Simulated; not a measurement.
# PaCuO2 (NaFeO2 type): equation of state

An exercise on one series of results from a longer session: the logs are not shown, and one member is left open.

Computed with an electronic-structure code (DFT PBE, scalar-relativistic, plane waves, PAW, unless a step's input says otherwise).

## The system as given

The structure is trigonal, space group R-3m (No. 166). Conventional cell: a = 3.722 Å, b = 3.722 Å, c = 16.464 Å, α = 90.00°, β = 90.00°, γ = 120.00°. Cu (site symmetry -3m) is surrounded by 8 O at 2.99 to 3.41 Å. Pa (site symmetry -3m) is surrounded by 6 O at 2.25 Å. O (site symmetry 3m) has 3 Pa at 2.25 Å and 3 Cu at 2.99 Å as nearest neighbours.

Structure file:

```cif
data_structure
_symmetry_space_group_name_H-M 'P 1'
_symmetry_Int_Tables_number 1
_cell_length_a 5.8939
_cell_length_b 5.8939
_cell_length_c 5.8939
_cell_angle_alpha 36.815
_cell_angle_beta 36.815
_cell_angle_gamma 36.815
_cell_volume 65.85
loop_
_atom_site_label
_atom_site_type_symbol
_atom_site_fract_x
_atom_site_fract_y
_atom_site_fract_z
_atom_site_occupancy
Cu1 Cu 0.50000 0.50000 0.50000 1
Pa1 Pa 0.00000 0.00000 0.00000 1
O1 O 0.29298 0.29298 0.29298 1
O2 O 0.70702 0.70702 0.70702 1
```

An earlier run at PBE left this cell at 16.463 Å³/atom and -0.02 GPa (10×10×10 mesh).

Volume factors to run: 0.980, 1.020, 0.960, 1.040, 1.070, 1.100, 0.945.

The first run:

Input file input.yaml:

```yaml
crystal:
  lattice:
    - [1.8486625554, 1.0673258238, 5.4513077614]
    - [-1.8486625554, 1.0673258238, 5.4513077614]
    - [0.0, -2.1346516482, 5.4513077613]
  atoms:
    - { symbol: Cu, position: [0.5, 0.5, 0.5] }
    - { symbol: Pa, position: [0.0, 0.0, 0.0], spin: 0.05 }
    - { symbol: O, position: [0.2929775757, 0.2929775757, 0.2929775757] }
    - { symbol: O, position: [0.7070224243, 0.7070224243, 0.7070224243] }
basis:
  ecutwfc: 420
  ecutrho_ratio: 4
kpoints:
  mp_grid: { grid: [10, 10, 10] }
hamiltonian:
  xc: pbe
scf:
  occupations: { method: gaussian, width: 0.05 }
output:
  forces: true
  stress: true
  eigenvalues: true
  populations: true
magnetization:
  spin_polarized: true
relax:
  f_tol: 0.01
  max_steps: 40
  cell: { stress_tol: 0.1, fix: [volume] }
```

Command:

```bash
> dft run input.yaml --threads 2 --pin off --max-ram 3072MiB --backend cpu --events-out ev --progress --plain --runs-dir out
```

Steps of the session up to this table: Scaling the volume by 0.980; Scaling the volume by 1.020; At 0.960 of the relaxed volume; Volume × 1.040; At 1.070 of the relaxed volume; At 1.100 of the relaxed volume; Scaling the volume by 0.945.

One table of the session follows, with a row left open; its other results are not shown here.

It belongs to the step «Energy and pressure against volume». 

| volume (Å³/atom) | energy (meV/atom) | pressure (GPa) | gap (eV) |
| --- | --- | --- | --- |
| 15.558 | 7.29 | 2.89 | 0.31 |
| 15.805 | 3.61 | 2.00 | 0.27 |
| 16.134 | 0.77 | 0.92 | 0.23 |
| 16.463 | 0.00 | -0.02 | 0.18 |
| 16.793 | ? | ? | ? |
| 17.122 | 3.72 | -1.69 | 0.09 |
| 17.616 | 10.20 | -2.60 | 0.02 |
| 18.110 | 18.99 | -3.26 | 0.03 |

Estimate the missing values for volume (Å³/atom) = 16.793.

Worked estimate for «energy (meV/atom)». A straight line through the neighbours (16.463, 0.00) and (17.122, 3.72) gives 0.00 + (3.72 − 0.00) × (16.793 − 16.463) / (17.122 − 16.463) = 1.86; a parabola fitted to 4 rows on both sides gives 1.11.

As computed: energy (meV/atom): 1.06; pressure (GPa): -0.97; gap (eV): 0.14. In «energy (meV/atom)» the line misses by +0.80 and the parabola by +0.05.

To keep in mind: Warnings in the runs' records: seeded moment not kept, given moment on shells.

Timing: 6 of the runs behind this (inputs of 4 atoms) took 59 to 72 s of wall time each (median 65 s), on 2 threads of Arm Neoverse V2. The hosts were shared, so the times are rough. The program was a development build.
